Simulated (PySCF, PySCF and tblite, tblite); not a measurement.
# CH₇N₃OSi₂: a path driven as rotation about a bond, and NMR exchange, part 2 of 2

PySCF and tblite. Atoms count from 0.

## Step 10: Shieldings, end: BHandHLYP/pcSseg-1 in benzene

What the job is given:

```
{"job": {"kind": "nmr", "xc": "BHandHLYP", "basis": "pcSseg-1", "solvent": "benzene", "pop": false}, "charge": 0, "multiplicity": 1}
N     -2.065246     0.943585     0.070264
Si    -0.817474     0.102112    -0.743526
N     -0.459146    -1.572569    -0.411734
Si     1.108818    -1.357886     0.325832
N      0.726289     0.346044     0.068292
C      1.465825     1.402715     0.389048
O      2.541175     1.350106     0.941169
H     -3.001377     0.928133    -0.295922
H     -2.075012     0.963066     1.077696
H     -0.837044     0.473394    -2.147770
H     -0.936497    -2.414846    -0.676461
H      1.145908    -1.723887     1.734031
H      2.228939    -1.803273    -0.488557
H      0.998549     2.366762     0.102759
```

What it wrote:

```text
coarse grid: 12952 points
cycle   1  E = -860.5112696525  dE =  1.254e+00  |g| = 9.070e-01  |ddm| = 3.511e+00
cycle   2  E = -860.4218777961  dE =  8.939e-02  |g| = 1.177e+00  |ddm| = 1.388e+00
cycle   3  E = -860.6723221335  dE = -2.504e-01  |g| = 1.430e-01  |ddm| = 8.491e-01
cycle   4  E = -860.6757050626  dE = -3.383e-03  |g| = 6.350e-02  |ddm| = 1.267e-01
cycle   5  E = -860.6765081930  dE = -8.031e-04  |g| = 7.518e-03  |ddm| = 5.004e-02
cycle   6  E = -860.6765213275  dE = -1.313e-05  |g| = 3.539e-03  |ddm| = 9.455e-03
cycle   7  E = -860.6765243755  dE = -3.048e-06  |g| = 1.174e-03  |ddm| = 3.884e-03
final grid: 116848 points
cycle   8  E = -860.7089105613  dE = -8.477e-06  |g| = 3.803e-03  |ddm| = 8.946e-03
cycle   9  E = -860.7089096732  dE =  8.882e-07  |g| = 4.522e-03  |ddm| = 5.475e-03
cycle  10  E = -860.7089135755  dE = -3.902e-06  |g| = 5.148e-04  |ddm| = 2.940e-03
cycle  11  E = -860.7089136209  dE = -4.533e-08  |g| = 2.015e-04  |ddm| = 3.920e-04
cycle  12  E = -860.7089136297  dE = -8.839e-09  |g| = 4.654e-05  |ddm| = 2.094e-04
cycle  13  E = -860.7089136304  dE = -6.671e-10  |g| = 1.167e-05  |ddm| = 6.503e-05
converged SCF energy = -860.7089136304

GIAO shielding tensors (ppm)
atom      isotropic    diamagn.    paramagn.     s11        s22        s33       span
  0 N      228.966     320.075     -91.110    209.581    211.560    265.756     56.175
  1 Si     393.020     880.137    -487.117    354.577    401.858    422.625     68.049
  2 N      231.138     328.152     -97.014    206.271    211.519    275.624     69.353
  3 Si     389.676     880.609    -490.932    361.352    402.801    404.876     43.523
  4 N      127.091     337.332    -210.242     37.267    127.945    216.060    178.793
  5 C       13.364     243.825    -230.461    -81.289     20.939    100.444    181.733
  6 O      -99.234     401.230    -500.465   -373.509   -228.342    304.147    677.656
  7 H       30.330      29.508       0.822     24.025     25.486     41.478     17.453
  8 H       30.191      32.476      -2.285     23.420     26.623     40.531     17.112
  9 H       26.854      30.081      -3.227     22.854     24.879     32.829      9.974
 10 H       31.054      32.322      -1.268     23.830     25.882     43.451     19.621
 11 H       26.635      30.739      -4.105     23.437     24.055     32.411      8.974
 12 H       26.707      30.157      -3.450     23.621     24.116     32.382      8.761
 13 H       23.652      28.034      -4.382     19.301     24.249     27.407      8.105
```

Wall time 15 s (1 thread of Arm Neoverse V2, shared host); peak memory 0.87 GiB.

This run: HOMO -8.55 eV, LUMO 0.96 eV; dipole 6.11 D.

## Step 11: Kinetics and line shapes

What the job is given:

```
{"job": {"smiles": "N[SiH]1N[SiH2]N1C=O", "charge": 0, "mult": 1, "motion": "rotation", "what": "amide", "atoms": [5, 4], "drives": [{"terms": [["t", [6, 5, 4, 3], 0.25], ["t", [6, 5, 4, 1], 0.25], ["t", [13, 5, 4, 3], 0.25], ["t", [13, 5, 4, 1], 0.25]], "by": 180, "n": 12}], "flip": [5, 4], "study": "path", "level": {"kind": "nmr", "xc": "BHandHLYP", "basis": "pcSseg-1", "solvent": "benzene"}, "fields": [100, 360, 400], "first": 0, "seed": 949, "kind": "path"}, "charge": 0, "multiplicity": 1}
N     -1.998159     0.629694     0.545189
Si    -0.878825     0.092668    -0.636083
N     -0.435275    -1.597268    -0.529811
Si     1.177112    -1.397313     0.069008
N      0.763331     0.308176    -0.012646
C      1.316414     1.451640     0.365477
O      0.770237     2.531758     0.300172
H     -2.983743     0.601431     0.340522
H     -1.760638     1.506330     0.985697
H     -1.007448     0.537687    -2.017707
H     -0.955837    -2.426823    -0.745730
H      1.413256    -1.847502     1.435012
H      2.231460    -1.731790    -0.881441
H      2.347437     1.340839     0.760173
```

What it wrote:

```text
stationary points (kcal/mol above the start)
  n  kind          group   xTB      DFT    lowest mode
  0  minimum      C1       0.00     0.00      69.6
  1  saddle       C1      15.92    10.06    -265.1
  2  minimum      C1       0.47    -4.15      83.4

GFN2-xTB energies: T/K, barrier G, reaction G (kcal/mol), k forward, k back (1/s)
 150.00    14.86     0.38    6.9e-10   2.43e-09
 200.00    14.87     0.36   0.000238   0.000585
 250.00    14.88     0.33      0.511          1
 298.15    14.91     0.31       73.5        124
 350.00    14.95     0.28   3.38e+03   5.03e+03
 400.00    15.00     0.24   5.32e+04   7.22e+04
 500.00    15.13     0.17   2.54e+06   3.01e+06

BHandHLYP/pcSseg-1 + D3(BJ), IEF-PCM benzene energies: T/K, barrier G, reaction G (kcal/mol), k forward, k back (1/s)
 150.00     9.00    -4.24      0.239   1.58e-07
 200.00     9.00    -4.26        604     0.0134
 250.00     9.02    -4.28    6.8e+04       12.3
 298.15     9.05    -4.31   1.45e+06   1.01e+03
 350.00     9.09    -4.34   1.54e+07   3.01e+04
 400.00     9.14    -4.38   8.48e+07   3.45e+05
 500.00     9.27    -4.45   9.26e+08   1.05e+07
```

Barriers by level (kcal/mol; entropies in cal/(mol K)). Zero-point and thermal terms come from xTB in every row. ΔG‡ leaves symmetry out; the rate counts one path; effective ΔG‡, where given, is the barrier that would give that rate by Eyring's equation alone:

| level | ΔE‡ | with zero-point | ΔH‡ | ΔS‡ | ΔG‡ (298 K) | ΔE of reaction | k at 298 K (1/s) | effective ΔG‡ |
| --- | --- | --- | --- | --- | --- | --- | --- | --- |
| GFN2-xTB | 15.92 | 14.91 | 14.78 | -0.4 | 14.91 | 0.46 | 74 | 14.91 |
| BHandHLYP/pcSseg-1 + D3(BJ), IEF-PCM benzene | 10.06 | 9.05 | 8.92 | -0.4 | 9.05 | -4.15 | 1.4e+06 | 9.05 |

Sites that the driver pairs across this motion, and where their lines would merge (no couplings; faster rotations or exchange between molecules can average them sooner):

| nucleus | sites: shielding (ppm) | proton frequency (MHz) | spread (Hz) | coalescence (K) | lines at 298 K |
| --- | --- | --- | --- | --- | --- |
| $^{29}$Si | Si1: 383.5; Si1 (end): 393.0 | 400 | 756 | not given | – |
| $^{15}$N | N0: 236.3; N0 (end): 229.0 | 400 | 296 | not given | – |
| $^{29}$Si | Si3: 387.0; Si3 (end): 389.7 | 400 | 212 | not given | – |
| $^{17}$O | O6: -95.4; O6 (end): -99.2 | 400 | 210 | not given | – |
| $^{1}$H | H9: 26.40; H9 (end): 26.85 | 400 | 181 | not given | – |
| $^{1}$H | H8: 29.77; H8 (end): 30.19 | 400 | 166 | not given | – |
| $^{15}$N | N2: 234.6; N2 (end): 231.1 | 400 | 140 | not given | – |
| $^{1}$H | H7: 30.60; H7 (end): 30.33 | 400 | 108 | not given | – |

A dash: the driver gave no coalescence for this row (it judged the minor form too scarce).

Rows that set an atom against itself at the end compare its shielding in the two forms.

Lines of quadrupolar nuclei are broad, so their coalescence could hardly be seen.

## Step 12: Summary of results

The summary covers parts 1 to 2.

```
                                              quantity                              value
barrier (BHandHLYP/pcSseg-1 + D3(BJ), IEF-PCM benzene)  ΔE‡ 10.1, ΔG‡(298 K) 9.1 kcal/mol
                                    barrier (GFN2-xTB)                  ΔE‡ 15.9 kcal/mol
                                         rate at 298 K                        1.4e+06 s⁻¹
                                       end of the path       -4.2 kcal/mol from the start
```

**Reading.** DFT puts the top 10.1 kcal/mol above the start (xTB: 15.9); the rate from the DFT barrier is 1.4e+06 s⁻¹ at 298 K. An error of 1.4 kcal/mol changes that rate tenfold. It was not proven that each saddle links the two ends.
